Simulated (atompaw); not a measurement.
# Technetium: generating and testing a PAW (atompaw) potential

Do these settings give a usable potential? It is generated, then checked for scattering, ghosts and hardness.

Method: atompaw 4.2.0.5, PBEsol, scalar-relativistic.

## Step 1: The atom and the settings

Typed settings, in words:

```json
{
  "element": "technetium (Tc, Z = 43)",
  "type": "PAW",
  "frozen core": "[Ar] 3d10",
  "valence charge": "15",
  "reference configuration": "4s2 4p6 4d5 5s2 5p0",
  "partial waves": "4s (bound): rc 1.95 bohr; 5s (bound): rc 1.50 bohr; 4p (bound): rc 1.75 bohr; 5p (bound, empty): rc 2.15 bohr; 4d (bound): rc 1.65 bohr; 4d channel at 3.6 Ry: rc 1.65 bohr",
  "local potential": "troulliermartins scheme with l = 3 at 0 Ry, radius 2.05 bohr",
  "core correction": "smooth core density matched at 2.05 bohr",
  "augmentation charge": "sinc compensation charge, radius 2.00 bohr; PAW radius 2.15 bohr; waves and projectors: custom polynom vanderbiltortho"
}
```

## Step 2: The generation run

Contents of Tc.input:

```
Tc 43
GGA-PBESOL scalarrelativistic loggrid 1500 logderivrange -7 5 301
5 5 4 0 0 0
5 1 0
4 2 5
0 0 0
c
c
c
v
v
c
c
v
v
c
v
2
2.15 2.00 2.05 2.05
n
n
y
3.6
n
custom polynom vanderbiltortho sinc
3 0 troulliermartins
1.95
1.50
1.75
2.15
1.65
1.65
PWSCFOUT
UPFDX 0.0125d0 UPFXMIN -7.d0 UPFZMESH 43.d0
END
```

Started as:

```bash
$ atompaw < Tc.input > Tc.log
```

Output in the file Tc (summary file):

```text
 Completed calculations for Tc (AE)

 Exchange-correlation type: GGA, Perdew-Burke-Ernzerhof modified (PBEsol)

 Radial integration grid is logarithmic 
 r0 =   2.0011262E-04 h =   8.6048428E-03   n =      1500 rmax =   8.0000000E+01

 Scalar relativistic calculation

 AEatom converged in  31 iterations
   nz     =  43.00
   delta  =       8.508509454544E-16

 All Electron Orbital energies:         
  n  l      occupancy      energy
  1  0      2.0000000E+00 -1.5328867E+03
  2  0      2.0000000E+00 -2.1871483E+02
  3  0      2.0000000E+00 -3.8078150E+01
  4  0      2.0000000E+00 -5.3886465E+00
  5  0      2.0000000E+00 -3.7349694E-01
  2  1      6.0000000E+00 -1.9578619E+02
  3  1      6.0000000E+00 -3.0553132E+01
  4  1      6.0000000E+00 -3.3295217E+00
  5  1      0.0000000E+00 -1.0128849E-01
  3  2      1.0000000E+01 -1.8366164E+01
  4  2      5.0000000E+00 -4.9028381E-01

 Total energy
   Total                    :    -8566.68639151701063

 ---
 Completed calculations for Tc (SC)

 Exchange-correlation type: GGA, Perdew-Burke-Ernzerhof modified (PBEsol)

 Radial integration grid is logarithmic 
 r0 =   2.0011262E-04 h =   8.6048428E-03   n =      1500 rmax =   8.0000000E+01

 Scalar relativistic calculation

 SCatom converged in   5 iterations
   nz     =  43.00
   delta  =       6.196797445434E-17

 Valence Electron Orbital energies:         
  n  l      occupancy      energy
   4  0      2.0000000E+00 -5.3886464E+00
   5  0      2.0000000E+00 -3.7349694E-01
   4  1      6.0000000E+00 -3.3295217E+00
   5  1      0.0000000E+00 -1.0128849E-01
   4  2      5.0000000E+00 -4.9028381E-01

 Total energy
   Total                    :    -8566.68639149816408
   Valence                  :     -390.92514422927536

 PAW parameters: 
       lmax =            2
         rc =    2.1552404861102978     
        irc =         1080
   rc_shape =    2.0118545383186186     
    rc_vloc =    2.0644709928851461     
    rc_core =    2.0644709928851461     
   Vloc: Norm-conserving Troullier-Martins with l= 3;e=   0.0000E+00
   Projector type: polynomial pseudization + Vanderbilt ortho.
   Sinc^2 compensation charge shape zeroed at   2.0119E+00

 Number of basis functions     6
 No.   n  nodes  l      Energy         Cp coeff         Occ
  1    4    3    0   -0.5388646E+01  0.1118239E+04  0.2000000E+01
  2    5    4    0   -0.3734969E+00  0.6099922E+04  0.2000000E+01
  3    4    2    1   -0.3329522E+01  0.4561228E+00  0.6000000E+01
  4    5    3    1   -0.1012885E+00  0.3219892E+02  0.0000000E+00
  5    4    1    2   -0.4902838E+00  0.3449748E+01  0.5000000E+01
  6  999    2    2    0.3600000E+01  0.5408299E+01  0.0000000E+00

 Eigenvalues of overlap operator (in the basis of projectors):
    1        2.43911743E-01
    2        8.07165406E-01
    3        2.00237280E+00
    4        1.66777744E+02
    5        1.59063975E+03
    6        4.71937265E+11

 Orbital leakage outside PAW augmentation regions
   orb  is_core?  %out_of_sphere
   1 0    T           0.00
   2 0    T          -0.00
   3 0    T           0.00
   4 0    F           0.87
   5 0    F          84.72
   2 1    T          -0.00
   3 1    T           0.00
   4 1    F           2.69
   5 1    F          95.55
   3 2    T           0.00
   4 2    F          23.93

 Summary of PAW energies
   Total valence energy     :   -390.92515583544326
   Smooth energy            :     12.54351160062938
   One center               :   -403.46866743607262
   Smooth kinetic           :     47.48581826753696
   Vloc energy              :    -32.57752540146811
   Smooth exch-corr         :    -16.15440762652143
   One-center xc            :   -235.70247829596502
```

Wall time 2.5 s (1 thread of AMD EPYC 9R45, shared host).

All-electron and pseudo partial waves u(r) = r·R(r), from the program's wave files:

```csv
r (bohr),5s AE,5s PS,4d AE,4d PS
0.083,-0.1080,-0.0810,-0.1058,0.0009
0.165,-0.0200,-0.1575,-0.3029,0.0072
0.248,0.1438,-0.2280,-0.3853,0.0237
0.331,0.1760,-0.2884,-0.3309,0.0540
0.413,0.0998,-0.3356,-0.1928,0.0995
0.496,-0.0212,-0.3689,-0.0167,0.1613
0.579,-0.1379,-0.3862,0.1628,0.2371
0.662,-0.2252,-0.3870,0.3270,0.3234
0.744,-0.2745,-0.3719,0.4656,0.4140
0.827,-0.2883,-0.3415,0.5791,0.5054
0.910,-0.2712,-0.2973,0.6659,0.5908
0.992,-0.2310,-0.2425,0.7279,0.6641
1.075,-0.1738,-0.1780,0.7697,0.7231
1.158,-0.1062,-0.1074,0.7939,0.7647
1.240,-0.0341,-0.0344,0.8039,0.7884
1.323,0.0403,0.0402,0.8028,0.7963
1.406,0.1134,0.1134,0.7930,0.7911
1.488,0.1824,0.1824,0.7769,0.7766
1.571,0.2475,0.2475,0.7559,0.7559
1.654,0.3073,0.3073,0.7315,0.7315
1.737,0.3613,0.3613,0.7048,0.7048
1.819,0.4087,0.4087,0.6771,0.6771
1.902,0.4510,0.4510,0.6483,0.6483
1.985,0.4876,0.4876,0.6194,0.6194
2.067,0.5185,0.5185,0.5909,0.5909
2.150,0.5448,0.5448,0.5626,0.5626
```

## Step 3: Scattering by logarithmic derivatives

Taken from the files of the generation run. The phase is arctan(r·u′/u) with u = r·R, unwrapped, with energies in Ry. A pole is an energy at which the radial function vanishes at the test radius. The pseudo phase is shifted by a multiple of π to meet the all-electron one at the reference energy. Levels narrower than the energy grid can be missing from the poles. The last column is the largest difference on the grid between −1 and +1 Ry.

| channel | radius (bohr) | reference (Ry) | poles AE | poles PS | window around the reference with phases within 0.05 rad (Ry) | largest difference near zero (rad) |
| --- | --- | --- | --- | --- | --- | --- |
| s | 2.15 | -0.37 | -5.24 | -5.24 | the whole range | 0.012 |
| p | 2.15 | -0.10 | -3.03 | -3.03 | below 2.0 | 0.003 |
| d | 2.15 | -0.49 | 0.46 | 0.46 | the whole range | 0.001 |

Phases (rad) along the scan:

```csv
E (Ry),s AE,s PS,d AE,d PS
-7.00,1.346,1.347,1.390,1.390
-6.52,1.319,1.320,1.383,1.383
-6.04,1.254,1.255,1.375,1.375
-5.56,0.365,0.371,1.365,1.366
-5.08,-1.652,-1.651,1.355,1.355
-4.60,-1.736,-1.736,1.341,1.342
-4.12,-1.774,-1.774,1.325,1.326
-3.64,-1.804,-1.803,1.305,1.306
-3.16,-1.833,-1.832,1.279,1.279
-2.68,-1.865,-1.865,1.242,1.242
-2.20,-1.905,-1.905,1.184,1.184
-1.72,-1.958,-1.958,1.078,1.079
-1.24,-2.033,-2.033,0.818,0.819
-0.76,-2.148,-2.148,-0.165,-0.164
-0.28,-2.347,-2.347,-1.212,-1.212
0.20,-2.720,-2.718,-1.496,-1.496
0.68,-3.338,-3.329,-1.617,-1.616
1.16,-3.901,-3.887,-1.693,-1.693
1.64,-4.215,-4.201,-1.757,-1.757
2.12,-4.385,-4.372,-1.823,-1.822
2.60,-4.487,-4.474,-1.902,-1.902
3.08,-4.555,-4.541,-2.015,-2.015
3.56,-4.604,-4.590,-2.204,-2.204
4.04,-4.642,-4.626,-2.577,-2.577
4.52,-4.672,-4.655,-3.265,-3.262
5.00,-4.698,-4.679,-3.897,-3.893
```

## Step 4: Cutoff and ghost test in a Bessel basis

This step uses the generator's waves and projectors in a separate script. Basis: spherical Bessel functions vanishing at 20 bohr, q² up to the cutoff; potential fixed at the reference.

All-electron valence levels (Ry): 4s -5.3886, 5s -0.3735, 4p -3.3295, 5p -0.1013, 4d -0.4903. The lowest levels of each channel (Ry) by cutoff; the last column sums, over occupied levels, occupation times the distance from the level at 400 Ry. A positive value at high cutoff is not a bound level.

```csv
cutoff (Ry),s #1,s #2,s #3,p #1,p #2,d #1,f #1,Σ f·Δε (mRy)
8,-19.5770,-4.7558,-0.0652,-1.2515,-0.0539,-0.0202,0.1089,16700.9
15,-27.0027,-5.3849,-0.3670,-3.2358,-0.1011,-0.2703,0.1089,1682.4
25,-29.7327,-5.3880,-0.3734,-3.3280,-0.1012,-0.4722,0.1089,101.1
35,-31.6465,-5.3886,-0.3735,-3.3287,-0.1013,-0.4894,0.1089,9.9
40,-32.0140,-5.3886,-0.3735,-3.3291,-0.1013,-0.4894,0.1089,7.0
55,-32.1232,-5.3886,-0.3735,-3.3295,-0.1013,-0.4901,0.1089,1.4
60,-32.1250,-5.3886,-0.3735,-3.3295,-0.1013,-0.4902,0.1089,0.9
80,-32.1306,-5.3886,-0.3735,-3.3295,-0.1013,-0.4902,0.1089,0.3
400,-32.1310,-5.3886,-0.3735,-3.3295,-0.1013,-0.4903,0.1089,0.0
```

The sum stays within 10 mRy from 35 Ry and within 1 mRy from 60 Ry. The sum leaves out empty levels, which can need more. Ghost test: ghost state, bound below the all-electron valence or empty levels of the same l: s at -437.2 eV.

## Step 5: Summary of results

| quantity | value |
| --- | --- |
| cutoffs for 10 and 1 mRy, occupied levels | 35 Ry and 60 Ry |
| bound ghosts | s at -437.16 eV |
| largest phase difference near zero energy, channels read | 0.012 rad |
| lowest eigenvalue of the overlap (Bessel basis) | 0.207 (s) |
| share of valence orbitals outside the PAW sphere | 4s 1 %, 5s 85 %, 4p 3 %, 5p 96 %, 4d 24 % |
| UPF file | written |

What this shows: A bound ghost (s) makes it unfit for use: electrons can fall into a state that the atom doesn't have. By its cutoff, 35 Ry for the looser tolerance, it is soft on the atom at that tolerance. Near zero energy the phases of the channels with partial waves agree within 0.012 rad. These are tests on the free atom; a crystal test is still owed.
